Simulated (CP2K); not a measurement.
# C3H3BN2 (SMILES CB(C#N)C#N): BLYP-D3(BJ)/DZVP-MOLOPT-SR-GTH (core potential)

What is the energy change on altering one bond length of C3H3BN2 at BLYP-D3(BJ)/DZVP-MOLOPT-SR-GTH (core potential)? 

Program for the calculation: CP2K 2026.2.

**1. The molecule**

C3H3BN2 has 9 atoms, charge 0, and is taken as a singlet. As SMILES, `CB(C#N)C#N`. The shape is that of a PBE0-D4/def2-TZVP optimisation.

Bond lengths: C1–B2 1.544 Å, B2–C3 1.532 Å, C3–N4 1.152 Å, B2–C5 1.532 Å, C5–N6 1.152 Å, C1–H7 1.102 Å, C1–H8 1.090 Å, C1–H9 1.090 Å. Some angles: C1–B2–C3 121.5°, C1–B2–C5 121.5°, C3–B2–C5 116.9°, B2–C3–N4 178.2°, B2–C5–N6 178.3°, B2–C1–H7 105.6°, B2–C1–H8 113.4°, B2–C1–H9 113.5°, H7–C1–H8 106.3°, H7–C1–H9 106.4°.

**2. A single-point energy at BLYP-D3(BJ)/DZVP-MOLOPT-SR-GTH (core potential)**

The input, run.inp:

```
&GLOBAL
  PROJECT_NAME run
  RUN_TYPE ENERGY
  PRINT_LEVEL MEDIUM
&END
&FORCE_EVAL
  METHOD QUICKSTEP
  &DFT
    BASIS_SET_FILE_NAME BASIS_MOLOPT
    POTENTIAL_FILE_NAME GTH_POTENTIALS
    CHARGE 0
    MULTIPLICITY 1
    ! Quickstep
    &QS
      METHOD GPW
      EPS_DEFAULT 1.0E-10
    &END
    &MGRID
      CUTOFF 400
      REL_CUTOFF 50
      NGRIDS 4
    &END
    ! no periodic images
    &POISSON
      PERIODIC NONE
      POISSON_SOLVER MULTIPOLE
    &END
    &SCF
      SCF_GUESS ATOMIC
      EPS_SCF 1.0E-06
      MAX_SCF 100
      ADDED_MOS 3
      &DIAGONALIZATION
        ALGORITHM STANDARD
      &END
      &MIXING
        METHOD PULAY_MIXING
        ALPHA 0.4
        NBUFFER 4
      &END
    &END
    &XC
      &XC_FUNCTIONAL BLYP
      &END
      &VDW_POTENTIAL
        POTENTIAL_TYPE PAIR_POTENTIAL
        &PAIR_POTENTIAL
          TYPE DFTD3(BJ)
          PARAMETER_FILE_NAME dftd3.dat
          REFERENCE_FUNCTIONAL BLYP
          R_CUTOFF 15
        &END
      &END
    &END
    ! extra output
    &PRINT
      &MOMENTS
        PERIODIC F
        REFERENCE COM
        MAX_MOMENT 1
      &END
      &MO ON
        ENERGIES T
        OCCUPATION_NUMBERS T
        NDIGITS 6
        &EACH
          QS_SCF 0
        &END
        ADD_LAST NUMERIC
      &END
      &HIRSHFELD OFF
      &END
    &END
  &END
  &SUBSYS
    ! vacuum box
    &CELL
      ABC [angstrom] 9.8 11.3 11.1
      PERIODIC NONE
    &END
    &COORD
      C     -0.394000    -0.580900     0.985200
      B      0.161500     0.158400    -0.251000
      C      0.828000    -0.599000    -1.404100
      N      1.327400    -1.198500    -2.252300
      C      0.022200     1.676300    -0.406500
      N     -0.094800     2.819700    -0.490600
      H     -1.433900    -0.843700     0.730200
      H      0.116700    -1.521300     1.194100
      H     -0.444700     0.042800     1.878000
    &END
    &TOPOLOGY
      &CENTER_COORDINATES
      &END
    &END
    &KIND C
      BASIS_SET DZVP-MOLOPT-SR-GTH-q4
      POTENTIAL GTH-BLYP-q4
    &END
    &KIND B
      BASIS_SET DZVP-MOLOPT-SR-GTH-q3
      POTENTIAL GTH-BLYP-q3
    &END
    &KIND N
      BASIS_SET DZVP-MOLOPT-SR-GTH-q5
      POTENTIAL GTH-BLYP-q5
    &END
    &KIND H
      BASIS_SET DZVP-MOLOPT-SR-GTH-q1
      POTENTIAL GTH-BLYP-q1
    &END
  &END
&END
```

Command:

```sh
$ OMP_NUM_THREADS=1 cp2k.psmp run.inp > run.out
```

The log of the run:

```text
CP2K| version string:                                       CP2K version 2026.2
[...]
 GLOBAL| Method name                                                        CP2K
[...]
 GLOBAL| Run type                                                         ENERGY
[...]
 DFT| Spin restricted Kohn-Sham (RKS) calculation                            RKS
 DFT| Multiplicity                                                             1
[...]
 DFT| Charge                                                                   0
[...]
 FUNCTIONAL| BECKE88:
 FUNCTIONAL| LYP:
[...]
 QS| Method:                                                                 GPW
[...]
 QS| Density cutoff [a.u.]:                                                200.0
[...]
 QS| Relative density cutoff [a.u.]:                                        25.0
[...]
                             - Atoms:                                          9
[...]
                             - Spherical basis functions:                     93
[...]
 Number of electrons:                                                         28
[...]
     1 NoMix/Diag. 0.40E+00    1.3     1.24757702       -40.3638185258 -4.04E+01
[...]
    25 Pulay/Diag. 0.40E+00    1.5     0.00000078       -41.4189257743  4.61E-06
  *** SCF run converged in    25 steps ***
[...]
  Overlap energy of the core charge distribution:               0.00001620524626
  Self energy of the core charge distribution:               -100.13404501744418
  Core Hamiltonian energy:                                     30.33886606470159
  Hartree energy:                                              40.49639525285898
  Exchange-correlation energy:                                -12.10567729616054
  Dispersion energy:                                           -0.01448098349923
  Total energy:                                               -41.41892577429710
[...]
                     Mulliken Population Analysis
 #  Atom  Element  Kind  Atomic population                           Net charge
       1     C        1          4.278129                             -0.278129
       2     B        2          2.937072                              0.062928
       3     C        1          3.620787                              0.379213
       4     N        3          5.386551                             -0.386551
       5     C        1          3.620820                              0.379180
       6     N        3          5.386467                             -0.386467
       7     H        4          0.916741                              0.083259
       8     H        4          0.926687                              0.073313
       9     H        4          0.926746                              0.073254
 # Total charge                             28.000000                 -0.000000
[...]
  Dipole moment [Debye]
    X= -0.1317911E+01 Y= -0.1718335E+01 Z=  0.2840404E+01  Total=      3.5717587
 ENERGY| Total FORCE_EVAL ( QS ) energy [hartree]            -41.418925774297101
[...]
```

Wall time 38 s (1 thread of Arm Neoverse V1, shared host); peak memory 1.2 GiB.

**3. The distorted shape**

The input, molecule.xyz:

```xyz
9

C     -0.649357    -0.110688     0.880747
B     -0.093857     0.628612    -0.355453
C      0.572643    -0.128788    -1.508553
N      1.072043    -0.728288    -2.356753
C     -0.233157     2.146512    -0.510953
N     -0.350157     3.289912    -0.595053
H     -1.689257    -0.373488     0.625747
H      0.116700    -1.521300     1.194100
H     -0.700057     0.513012     1.773547
```

The input, run.inp:

```
&global
  project run
  run_type ENERGY
  print_level MEDIUM
&end
&force_eval
  method QS
  &dft
    basis_set_file_name BASIS_MOLOPT
    potential_file_name GTH_POTENTIALS
    charge 0
    multiplicity 1
    &qs
      method GPW
      eps_default 1.0E-10
    &end
    # plane-wave cutoff in Ry
    &mgrid
      cutoff 400
      rel_cutoff 50
      ngrids 4
    &end
    # cluster boundary conditions
    &poisson
      periodic NONE
      poisson_solver MULTIPOLE
    &end
    &scf
      scf_guess ATOMIC
      eps_scf 1.0E-06
      max_scf 50
      &ot ON
        minimizer DIIS
        preconditioner FULL_ALL
      &end
      &outer_scf
        eps_scf 1.0E-06
        max_scf 8
      &end
    &end
    # functional
    &xc
      &xc_functional BLYP
      &end
      &vdw_potential
        potential_type PAIR_POTENTIAL
        &pair_potential
          type DFTD3(BJ)
          parameter_file_name dftd3.dat
          reference_functional BLYP
          r_cutoff 15
        &end
      &end
    &end
    &print
      &moments
        periodic F
        reference COM
        max_moment 1
      &end
      &mo_cubes
        nlumo 3
        nhomo -1
        write_cube F
      &end
      &hirshfeld OFF
      &end
    &end
  &end
  # atoms, cell and kinds
  &subsys
    # box in angstrom
    &cell
      abc [angstrom] 9.8 11.8 11.1
      periodic NONE
    &end
    &topology
      coord_file_name molecule.xyz
      coord_file_format XYZ
      &center_coordinates
      &end
    &end
    &kind C
      basis_set DZVP-MOLOPT-SR-GTH-q4
      potential GTH-BLYP-q4
    &end
    &kind B
      basis_set DZVP-MOLOPT-SR-GTH-q3
      potential GTH-BLYP-q3
    &end
    &kind N
      basis_set DZVP-MOLOPT-SR-GTH-q5
      potential GTH-BLYP-q5
    &end
    &kind H
      basis_set DZVP-MOLOPT-SR-GTH-q1
      potential GTH-BLYP-q1
    &end
  &end
&end
```

Command:

```sh
$ OMP_NUM_THREADS=1 cp2k.psmp -i run.inp > run.out 2>&1
```

The log of the run, shortened:

```text
CP2K| version string:                                       CP2K version 2026.2
[...]
 GLOBAL| Method name                                                        CP2K
[...]
 GLOBAL| Run type                                                         ENERGY
[...]
 DFT| Spin restricted Kohn-Sham (RKS) calculation                            RKS
 DFT| Multiplicity                                                             1
[...]
 DFT| Charge                                                                   0
[...]
 FUNCTIONAL| BECKE88:
 FUNCTIONAL| LYP:
[...]
 QS| Method:                                                                 GPW
[...]
 QS| Density cutoff [a.u.]:                                                200.0
[...]
 QS| Relative density cutoff [a.u.]:                                        25.0
[...]
                             - Atoms:                                          9
[...]
                             - Spherical basis functions:                     93
[...]
 Number of electrons:                                                         28
[...]
     1 OT DIIS     0.15E+00    1.3     0.19703470       -38.4574961841 -3.85E+01
[...]
    32 OT DIIS     0.15E+00    1.4     0.00000073       -41.3450638497 -7.35E-11
  *** SCF run converged in    32 steps ***
[...]
  Overlap energy of the core charge distribution:               0.00001590267620
  Self energy of the core charge distribution:               -100.13404501744418
  Core Hamiltonian energy:                                     30.07210127500525
  Hartree energy:                                              40.72731827149511
  Exchange-correlation energy:                                -11.99475899742877
  Dispersion energy:                                           -0.01569528397526
  Total energy:                                               -41.34506384967165
[...]
                     Mulliken Population Analysis
 #  Atom  Element  Kind  Atomic population                           Net charge
       1     C        1          4.299337                             -0.299337
       2     B        2          3.013478                             -0.013478
       3     C        1          3.616840                              0.383160
[...]
  Dipole moment [Debye]
    X= -0.1294454E+01 Y= -0.1839273E+01 Z=  0.2949086E+01  Total=      3.7088599
[...]
 HOMO - LUMO gap [eV] :    4.020536
 ENERGY| Total FORCE_EVAL ( QS ) energy [hartree]            -41.345063849671646
[...]
```

Run time: 47 s. Hardware: 1 thread of Arm Neoverse V1, shared host; peak memory 0.94 GiB.

**4. Results**

At BLYP-D3(BJ)/DZVP-MOLOPT-SR-GTH (core potential):

| quantity | value |
| --- | --- |
| first shape: total energy | -41.41893 Eh |
| first shape: dipole moment | 3.57 D |
| first shape: HOMO energy | -8.58 eV |
| first shape: LUMO energy | -4.31 eV |
| first shape: HOMO–LUMO gap | 4.27 eV |
| first shape: dispersion energy | -38.02 kJ/mol |
| distorted shape: total energy | -41.34506 Eh |
| distorted shape: dipole moment | 3.71 D |
| distorted shape: HOMO energy | -8.32 eV |
| distorted shape: LUMO energy | -4.30 eV |
| distorted shape: HOMO–LUMO gap | 4.02 eV |
| distorted shape: dispersion energy | -41.21 kJ/mol |
| energy change with the C1–H8 bond stretched from 1.090 to 1.635 Å | 2.010 eV |

**Reading.** With the C1–H8 bond stretched from 1.090 to 1.635 Å the energy rises by 2.01 eV (194 kJ/mol). The first shape isn't relaxed at this level, so the change isn't measured from a minimum.
